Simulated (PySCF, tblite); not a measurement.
**C₄H₁₃NSeSi: geometry, infrared bands and NMR shifts**

Wanted: the infrared bands and NMR shifts of C₄H₁₃NSeSi (`CN[SiH2][Se]C(C)C`), by calculation.

Computed with tblite 0.8.0 and PySCF 2.14.0, with density-fitted response routines of our own, on a single molecule in the gas phase. Atoms are numbered from 0 throughout.

### 1 Starting geometry

20 atoms, charge 0, multiplicity 1; geometry from: force field or distance geometry start.

Bonds of the start (Å): C0–N1 1.44, N1–Si2 1.74, Si2–Se3 2.28, Se3–C4 1.95, C4–C5 1.53, C4–C6 1.50, C0–H7 1.10, C0–H8 1.10, C0–H9 1.11, N1–H10 1.04, Si2–H11 1.46, Si2–H12 1.49, C4–H13 1.10, C5–H14 1.09, C5–H15 1.10, C5–H16 1.12, C6–H17 1.11, C6–H18 1.12, C6–H19 1.12.

### 2 Optimising the geometry with GFN2-xTB

The job: settings as JSON, then the geometry in Å.

```
{"job": {"kind": "relax", "xc": "GFN2-xTB", "basis": "xTB"}, "charge": 0, "multiplicity": 1}
C      3.232800    -0.752400    -0.215500
N      2.953000     0.654500    -0.107100
Si     1.305100     1.151100    -0.357400
Se    -0.167400     0.398900     1.211300
C     -1.898800     0.344200     0.323900
C     -1.631000    -0.347400    -1.017300
C     -2.921600    -0.470400     1.051200
H      3.341200    -1.107300    -1.253100
H      2.524600    -1.404400     0.324400
H      4.215600    -0.917800     0.276000
H      3.680800     1.265000    -0.519800
H      0.735600     0.837700    -1.661800
H      1.275100     2.633300    -0.229500
H     -2.284400     1.370300     0.189200
H     -2.310600    -1.202400    -1.064400
H     -1.772300     0.334400    -1.864100
H     -0.568800    -0.713100    -1.061300
H     -2.545600    -1.458200     1.390300
H     -3.445400     0.090500     1.864100
H     -3.723100    -0.695900     0.308200
```

Command:

```console
OMP_NUM_THREADS=1 python probes_run.py task.json out
```

One launch serves the whole session: the jobs run in the order shown.

What it wrote:

```text
step      E/eV     max force
  0    -626.76918    1.709
  1    -626.95239    1.086
  2    -627.04770    0.534
  3    -627.10038    0.539
  4    -627.13924    0.388
  5    -627.15706    0.316
  6    -627.17413    0.296
  7    -627.19174    0.357
  8    -627.21093    0.435
  9    -627.23009    0.356
 10    -627.24510    0.283
 11    -627.25594    0.306
 12    -627.26841    0.306
 13    -627.28579    0.422
 14    -627.30457    0.353
 15    -627.31840    0.263
 16    -627.32690    0.208
 17    -627.33418    0.224
 18    -627.34268    0.261
 19    -627.35131    0.198
 20    -627.35816    0.167
 21    -627.36321    0.178
 22    -627.36785    0.173
 23    -627.37342    0.177
 24    -627.37940    0.164
 25    -627.38441    0.158
 26    -627.38851    0.172
 27    -627.39229    0.143
 28    -627.39590    0.135
 29    -627.39928    0.123
 30    -627.40234    0.136
 31    -627.40526    0.177
 32    -627.40813    0.152
 33    -627.41045    0.091
 34    -627.41192    0.074
 35    -627.41310    0.102
 36    -627.41447    0.130
 37    -627.41612    0.120
 38    -627.41793    0.115
 39    -627.41980    0.093
 40    -627.42161    0.101
 41    -627.42416    0.118
 42    -627.42697    0.119
 43    -627.42927    0.116
 44    -627.43088    0.110
 45    -627.43260    0.116
 46    -627.43510    0.166
 47    -627.43935    0.211
 48    -627.44490    0.171
 49    -627.44800    0.165
 50    -627.45058    0.139
 51    -627.45438    0.159
 52    -627.45853    0.159
 53    -627.46331    0.187
 54    -627.46942    0.161
 55    -627.47536    0.276
 56    -627.47631    0.345
 57    -627.48482    0.164
 58    -627.48858    0.117
 59    -627.49295    0.147
 60    -627.49659    0.158
 61    -627.49918    0.143
 62    -627.50195    0.114
 63    -627.50422    0.075
 64    -627.50628    0.087
 65    -627.50775    0.073
 66    -627.50849    0.137
 67    -627.50963    0.064
 68    -627.51069    0.065
 69    -627.51208    0.072
 70    -627.51372    0.088
 71    -627.51540    0.094
 72    -627.51709    0.080
 73    -627.51861    0.076
 74    -627.51990    0.096
 75    -627.52185    0.116
 76    -627.52384    0.097
 77    -627.52538    0.085
 78    -627.52662    0.076
 79    -627.52767    0.053
 80    -627.52875    0.056
 81    -627.52956    0.049
 82    -627.53020    0.054
 83    -627.53062    0.073
 84    -627.53112    0.061
 85    -627.53180    0.107
 86    -627.53256    0.055
 87    -627.53307    0.045
 88    -627.53355    0.046
 89    -627.53426    0.055
 90    -627.53494    0.063
 91    -627.53553    0.053
 92    -627.53595    0.045
 93    -627.53632    0.049
 94    -627.53670    0.042
 95    -627.53714    0.051
 96    -627.53764    0.048
 97    -627.53823    0.066
 98    -627.53896    0.080
 99    -627.53978    0.079
100    -627.54058    0.066
101    -627.54129    0.051
102    -627.54188    0.047
103    -627.54239    0.047
104    -627.54283    0.042
105    -627.54321    0.046
106    -627.54360    0.046
107    -627.54403    0.043
108    -627.54444    0.040
109    -627.54479    0.041
110    -627.54508    0.039
111    -627.54544    0.050
112    -627.54595    0.057
113    -627.54664    0.067
114    -627.54733    0.063
115    -627.54786    0.050
116    -627.54822    0.050
117    -627.54854    0.043
118    -627.54886    0.044
119    -627.54919    0.042
120    -627.54950    0.039
121    -627.54987    0.055
122    -627.55034    0.057
123    -627.55088    0.040
124    -627.55133    0.043
125    -627.55161    0.049
126    -627.55181    0.046
127    -627.55201    0.034
128    -627.55222    0.030
129    -627.55243    0.036
130    -627.55263    0.040
131    -627.55281    0.033
132    -627.55296    0.026
133    -627.55310    0.023
134    -627.55325    0.028
135    -627.55342    0.031
136    -627.55362    0.033
137    -627.55384    0.035
138    -627.55406    0.034
139    -627.55427    0.032
140    -627.55441    0.029
141    -627.55453    0.032
142    -627.55464    0.025
143    -627.55479    0.025
144    -627.55492    0.024
145    -627.55504    0.022
146    -627.55518    0.030
147    -627.55537    0.036
148    -627.55564    0.035
149    -627.55595    0.030
150    -627.55625    0.035
151    -627.55654    0.043
152    -627.55685    0.044
153    -627.55718    0.040
154    -627.55749    0.038
155    -627.55775    0.039
156    -627.55798    0.037
157    -627.55821    0.033
158    -627.55846    0.036
159    -627.55872    0.050
160    -627.55900    0.058
161    -627.55929    0.043
162    -627.55958    0.037
163    -627.55984    0.053
164    -627.56009    0.048
165    -627.56036    0.044
166    -627.56065    0.036
167    -627.56096    0.039
168    -627.56129    0.041
169    -627.56163    0.044
170    -627.56198    0.054
171    -627.56239    0.048
172    -627.56288    0.063
173    -627.56341    0.074
174    -627.56397    0.064
175    -627.56455    0.058
176    -627.56511    0.067
177    -627.56572    0.059
178    -627.56631    0.060
179    -627.56676    0.044
180    -627.56694    0.057
181    -627.56725    0.033
182    -627.56740    0.023
183    -627.56754    0.021
184    -627.56771    0.022
185    -627.56782    0.025
186    -627.56796    0.023
187    -627.56807    0.027
188    -627.56822    0.026
189    -627.56838    0.023
190    -627.56850    0.024
191    -627.56859    0.025
192    -627.56866    0.023
193    -627.56873    0.016
194    -627.56879    0.017
195    -627.56886    0.018
196    -627.56895    0.021
197    -627.56905    0.026
198    -627.56920    0.025
199    -627.56940    0.034
200    -627.56964    0.030
201    -627.56991    0.044
202    -627.57025    0.040
203    -627.57069    0.057
204    -627.57114    0.057
205    -627.57152    0.049
206    -627.57183    0.047
207    -627.57213    0.031
208    -627.57245    0.031
209    -627.57276    0.035
210    -627.57305    0.046
211    -627.57333    0.056
212    -627.57365    0.054
213    -627.57398    0.042
214    -627.57431    0.034
215    -627.57460    0.044
216    -627.57497    0.051
217    -627.57540    0.051
218    -627.57572    0.045
219    -627.57601    0.035
220    -627.57622    0.034
221    -627.57656    0.039
222    -627.57680    0.039
223    -627.57704    0.029
224    -627.57724    0.045
225    -627.57735    0.035
226    -627.57749    0.026
227    -627.57765    0.032
228    -627.57780    0.036
229    -627.57791    0.061
230    -627.57816    0.035
231    -627.57831    0.023
232    -627.57866    0.048
233    -627.57887    0.044
234    -627.57922    0.050
235    -627.57939    0.066
236    -627.57987    0.084
237    -627.58026    0.075
238    -627.58104    0.041
239    -627.58152    0.039
240    -627.58215    0.050
241    -627.58285    0.062
242    -627.58365    0.061
243    -627.58383    0.088
244    -627.58444    0.078
245    -627.58473    0.041
246    -627.58506    0.040
247    -627.58541    0.037
248    -627.58569    0.053
249    -627.58601    0.033
250    -627.58631    0.033
251    -627.58646    0.040
252    -627.58660    0.037
253    -627.58680    0.046
254    -627.58708    0.031
255    -627.58722    0.032
256    -627.58733    0.025
257    -627.58747    0.024
258    -627.58761    0.029
259    -627.58769    0.016
260    -627.58774    0.017
261    -627.58778    0.014
262    -627.58782    0.014
263    -627.58785    0.015
264    -627.58788    0.012
265    -627.58790    0.014
266    -627.58792    0.011
267    -627.58794    0.006
```

The steps of the relaxation: (not every step is listed)

```csv
step,energy from step 0 (eV),largest force (eV/Å)
0,0.0000,1.7091
1,-0.1832,1.0863
2,-0.2785,0.5344
3,-0.3312,0.5392
4,-0.3701,0.3879
5,-0.3879,0.3160
6,-0.4049,0.2957
7,-0.4226,0.3566
8,-0.4417,0.4350
33,-0.6413,0.0907
58,-0.7194,0.1174
83,-0.7614,0.0726
108,-0.7753,0.0399
133,-0.7839,0.0233
158,-0.7893,0.0357
183,-0.7984,0.0215
208,-0.8033,0.0305
233,-0.8097,0.0437
258,-0.8184,0.0293
262,-0.8186,0.0145
263,-0.8187,0.0150
264,-0.8187,0.0123
265,-0.8187,0.0140
266,-0.8187,0.0110
267,-0.8188,0.0059
```

Close pairs (by a distance rule), those that changed most:

```csv
bond,before (Å),after (Å),change (Å)
Se3–C4,1.946,2.000,+0.054
C5–H16,1.124,1.089,-0.036
C6–H18,1.118,1.089,-0.029
N1–H10,1.036,1.008,-0.028
N1–Si2,1.739,1.712,-0.028
C6–H19,1.116,1.089,-0.027
Si2–H12,1.488,1.462,-0.026
C4–C6,1.496,1.518,+0.021
```

The next job starts from the end point, and lists it.

### 3 Harmonic vibrations with GFN2-xTB

The job: settings as JSON, then the geometry in Å.

```
{"job": {"kind": "ir", "xc": "GFN2-xTB", "basis": "xTB"}, "charge": 0, "multiplicity": 1}
C      3.551960    -0.335730     0.276613
N      2.816408     0.790094    -0.248032
Si     1.234870     0.704578    -0.897120
Se     0.077729    -0.737944     0.435326
C     -1.742956     0.058566     0.208959
C     -2.242778    -0.147130    -1.207845
C     -2.673916    -0.561925     1.234367
H      4.127962    -0.857586    -0.494940
H      2.843366    -1.040556     0.714459
H      4.237063    -0.002488     1.058334
H      3.427203     1.494793    -0.630435
H      1.125362     0.221972    -2.284929
H      0.668751     2.047058    -0.778604
H     -1.610809     1.125054     0.415389
H     -3.236581     0.287030    -1.313834
H     -1.580736     0.326145    -1.930925
H     -2.305511    -1.210014    -1.434820
H     -2.777072    -1.630625     1.053434
H     -2.286712    -0.419335     2.241664
H     -3.658752    -0.101277     1.170207
```

What it wrote:

```text
mode    cm-1     km/mol
  1      32.7      1.04
  2      43.6      0.89
  3      73.2      0.68
  4     111.2      0.34
  5     142.5      0.88
  6     163.1      4.56
  7     211.2      0.06
  8     230.1      0.43
  9     264.0      1.61
 10     282.0      0.90
 11     312.2      1.05
 12     382.0     35.14
 13     404.6      2.20
 14     488.4    148.55
 15     497.8      6.68
 16     522.8      1.48
 17     576.8     20.91
 18     701.5    421.13
 19     787.4    231.62
 20     826.7    219.93
 21     925.1      1.20
 22     941.0      1.71
 23     974.6      0.27
 24    1047.0      3.47
 25    1061.4     29.83
 26    1108.2      2.70
 27    1141.1      2.93
 28    1156.3     48.93
 29    1164.1     61.09
 30    1221.7     60.13
 31    1299.7      3.26
 32    1357.5     63.53
 33    1404.0     10.73
 34    1414.8      5.20
 35    1422.0      0.27
 36    1476.5      2.27
 37    1483.2      2.25
 38    1484.9      0.56
 39    1492.6      5.05
 40    1496.8      1.72
 41    1497.1      2.48
 42    2147.3    306.59
 43    2255.1    248.50
 44    2918.5     50.68
 45    2918.8     45.12
 46    2978.1     50.19
 47    2988.8     27.02
 48    3004.2     15.68
 49    3011.4     78.10
 50    3019.4      9.22
 51    3023.9     33.49
 52    3026.4     20.78
 53    3027.3     17.33
 54    3451.6      2.62
```

Which atoms move in the most intense modes:

```csv
cm⁻¹,km/mol,atoms
488,148.6,"H10 41 %, H11 18 %, N1 14 %, H12 13 %"
702,421.1,"H11 62 %, H12 28 %"
787,231.6,"H12 44 %, H11 44 %"
827,219.9,"Si2 37 %, N1 26 %, C0 11 %"
1358,63.5,"H10 48 %, N1 27 %"
2147,306.6,H11 96 %
2255,248.5,H12 96 %
3011,78.1,"H19 78 %, H14 12 %"
```

### 4 Nuclear shieldings: PBE0/pcSseg-1

Settings changed since step 3:

```diff
@@ -1,2 +1,2 @@
-{"job": {"kind": "ir", "xc": "GFN2-xTB", "basis": "xTB"}, "charge": 0, "multiplicity": 1}
+{"job": {"kind": "nmr", "xc": "PBE0", "basis": "pcSseg-1"}, "charge": 0, "multiplicity": 1}
 C      3.551960    -0.335730     0.276613
```

With the program's defaults for keys left out, this is: GIAO PBE0/pcSseg-1 NMR shielding, non-relativistic, gas phase.

What it wrote:

```text
coarse grid: 71720 points
cycle   1  E = -2905.0634893318  dE = -5.279e-01  |g| = 7.827e-01  |ddm| = 3.946e+00
cycle   2  E = -2905.0485195118  dE =  1.497e-02  |g| = 6.408e-01  |ddm| = 9.404e-01
cycle   3  E = -2905.1168694817  dE = -6.835e-02  |g| = 1.906e-01  |ddm| = 6.627e-01
cycle   4  E = -2905.1244478986  dE = -7.578e-03  |g| = 3.897e-02  |ddm| = 1.835e-01
cycle   5  E = -2905.1247149660  dE = -2.671e-04  |g| = 9.843e-03  |ddm| = 3.554e-02
cycle   6  E = -2905.1247364506  dE = -2.148e-05  |g| = 1.478e-03  |ddm| = 8.657e-03
cycle   7  E = -2905.1247367991  dE = -3.485e-07  |g| = 6.667e-04  |ddm| = 2.028e-03
final grid: 150664 points
cycle   8  E = -2905.1247857737  dE =  1.155e-07  |g| = 1.016e-03  |ddm| = 2.090e-03
cycle   9  E = -2905.1247853544  dE =  4.193e-07  |g| = 1.616e-03  |ddm| = 2.483e-03
cycle  10  E = -2905.1247860504  dE = -6.960e-07  |g| = 6.042e-05  |ddm| = 1.514e-03
cycle  11  E = -2905.1247860511  dE = -7.531e-10  |g| = 8.037e-06  |ddm| = 6.623e-05
converged SCF energy = -2905.1247860511

GIAO shielding tensors (ppm)
atom      isotropic    diamagn.    paramagn.     s11        s22        s33       span
  0 C      154.086     243.343     -89.258    133.759    144.361    184.137     50.378
  1 N      253.264     321.728     -68.464    217.682    233.537    308.572     90.890
  2 Si     365.164     881.285    -516.122    316.454    352.974    426.062    109.608
  3 Se    1846.513    3005.054   -1158.541   1347.465   1702.522   2489.550   1142.085
  4 C      142.979     247.457    -104.478    117.756    143.892    167.290     49.534
  5 C      155.031     248.599     -93.568    135.379    146.911    182.803     47.424
  6 C      158.971     247.013     -88.042    138.060    151.642    187.211     49.151
  7 H       28.963      27.313       1.650     24.054     26.292     36.544     12.490
  8 H       29.246      30.647      -1.401     22.547     32.065     33.127     10.580
  9 H       28.812      27.236       1.575     23.939     26.143     36.352     12.413
 10 H       32.004      30.597       1.408     21.596     30.135     44.281     22.685
 11 H       25.751      30.629      -4.878     20.598     25.275     31.379     10.782
 12 H       26.330      31.502      -5.172     22.329     25.700     30.961      8.632
 13 H       28.296      33.694      -5.398     23.415     27.383     34.090     10.675
 14 H       30.380      29.589       0.791     25.613     27.056     38.471     12.859
 15 H       30.308      31.543      -1.235     24.446     30.405     36.073     11.627
 16 H       30.260      31.125      -0.865     27.008     28.658     35.114      8.106
 17 H       30.398      30.311       0.088     26.618     28.877     35.700      9.083
 18 H       29.998      30.196      -0.198     24.623     28.623     36.747     12.124
 19 H       30.355      28.587       1.767     25.731     27.054     38.279     12.548
```

Run time: 57 s. Hardware: 1 thread of Arm Neoverse V1, shared host; peak memory 0.89 GiB.

The references, computed at this level on geometries of the same kind, shield at (ppm): 1H TMS 31.72, 13C TMS 186.9, 29Si TMS 349.2, 15N NH3 267.7, 77Se Me2Se 1758. Their shielding less the atom's gives the shift. The references are single molecules in the gas phase, so shifts against H2O, NH3, PH3, H3PO4 or CFCl3 are not on the usual liquid scales and can be off by tens of ppm. Atoms listed in one row are averaged.

```csv
atoms,environment,σ (ppm),δ (ppm)
C4,sp3 CH bonded to Se,143.0,43.9
C0,methyl carbon bonded to N,154.1,32.8
"C5, C6",methyl carbon,157.0,29.9
"H11, H12","hydrogen on a silicon bonded to N, Se",26.04,5.68
H13,hydrogen on an sp3 CH bonded to Se,28.30,3.42
"H7, H8, H9",hydrogen on a methyl carbon bonded to N,29.01,2.71
"H14, H15, H16, H17, H18, H19",hydrogen on a methyl carbon,30.28,1.43
H10,"hydrogen on a nitrogen bonded to C, Si",32.00,-0.29
N1,"nitrogen bonded to C, Si, H",253.3,14.5
Si2,"silicon bonded to N, Se, 2 H",365.2,-16.0
Se3,"selenium bonded to C, Si",1847,-88
```

Charges from the same density, by scheme (e):

```csv
atoms,Mulliken,IAO,Hirshfeld,ESP fit
C0,-0.10,-0.29,-0.07,-0.21
N1,-0.68,-0.67,-0.25,-0.63
Si2,0.76,0.77,0.32,0.42
Se3,-0.38,-0.18,-0.06,-0.35
C4,-0.43,-0.16,-0.02,0.30
"C5, C6",-0.20,-0.42,-0.12,-0.48
```

Mayer bond orders: C0–N1 0.96, N1–Si2 1.04, Si2–Se3 0.92, Se3–C4 1.01, C4–C5 0.99, C4–C6 1.02.

### 5 Outcome

```
                                                               quantity                              value
                              strongest single infrared mode (GFN2-xTB)               702 cm⁻¹, 421 km/mol
                                           zero-point energy (GFN2-xTB)                     102.1 kcal/mol
13C shifts against TMS (PBE0/pcSseg-1, means over atoms taken as alike)               43.9, 32.8, 29.9 ppm
 1H shifts against TMS (PBE0/pcSseg-1, means over atoms taken as alike)  5.68, 3.42, 2.71, 1.43, -0.29 ppm
                                 15N shifts against NH3 (PBE0/pcSseg-1)                           14.5 ppm
                                29Si shifts against TMS (PBE0/pcSseg-1)                          -16.0 ppm
                              77Se shifts against Me2Se (PBE0/pcSseg-1)                            -88 ppm
```

What this shows: The optimisation took 267 steps and gained 0.819 eV; among the close pairs (by a distance rule), Se3–C4 changed most, from 1.946 to 2.000 Å. No mode is imaginary among the 54: a minimum at this level. The strongest single mode, at 702 cm⁻¹, moves mainly H11. Unscaled tight-binding wavenumbers are off by several per cent, some by more. Its intensities can rank the bands wrongly. At PBE0/pcSseg-1: The largest span, 1142 ppm, is at Se3, where the paramagnetic term is -1159 ppm. Spin-orbit coupling is left out, which matters for shieldings and couplings at and beside the heavy atoms.
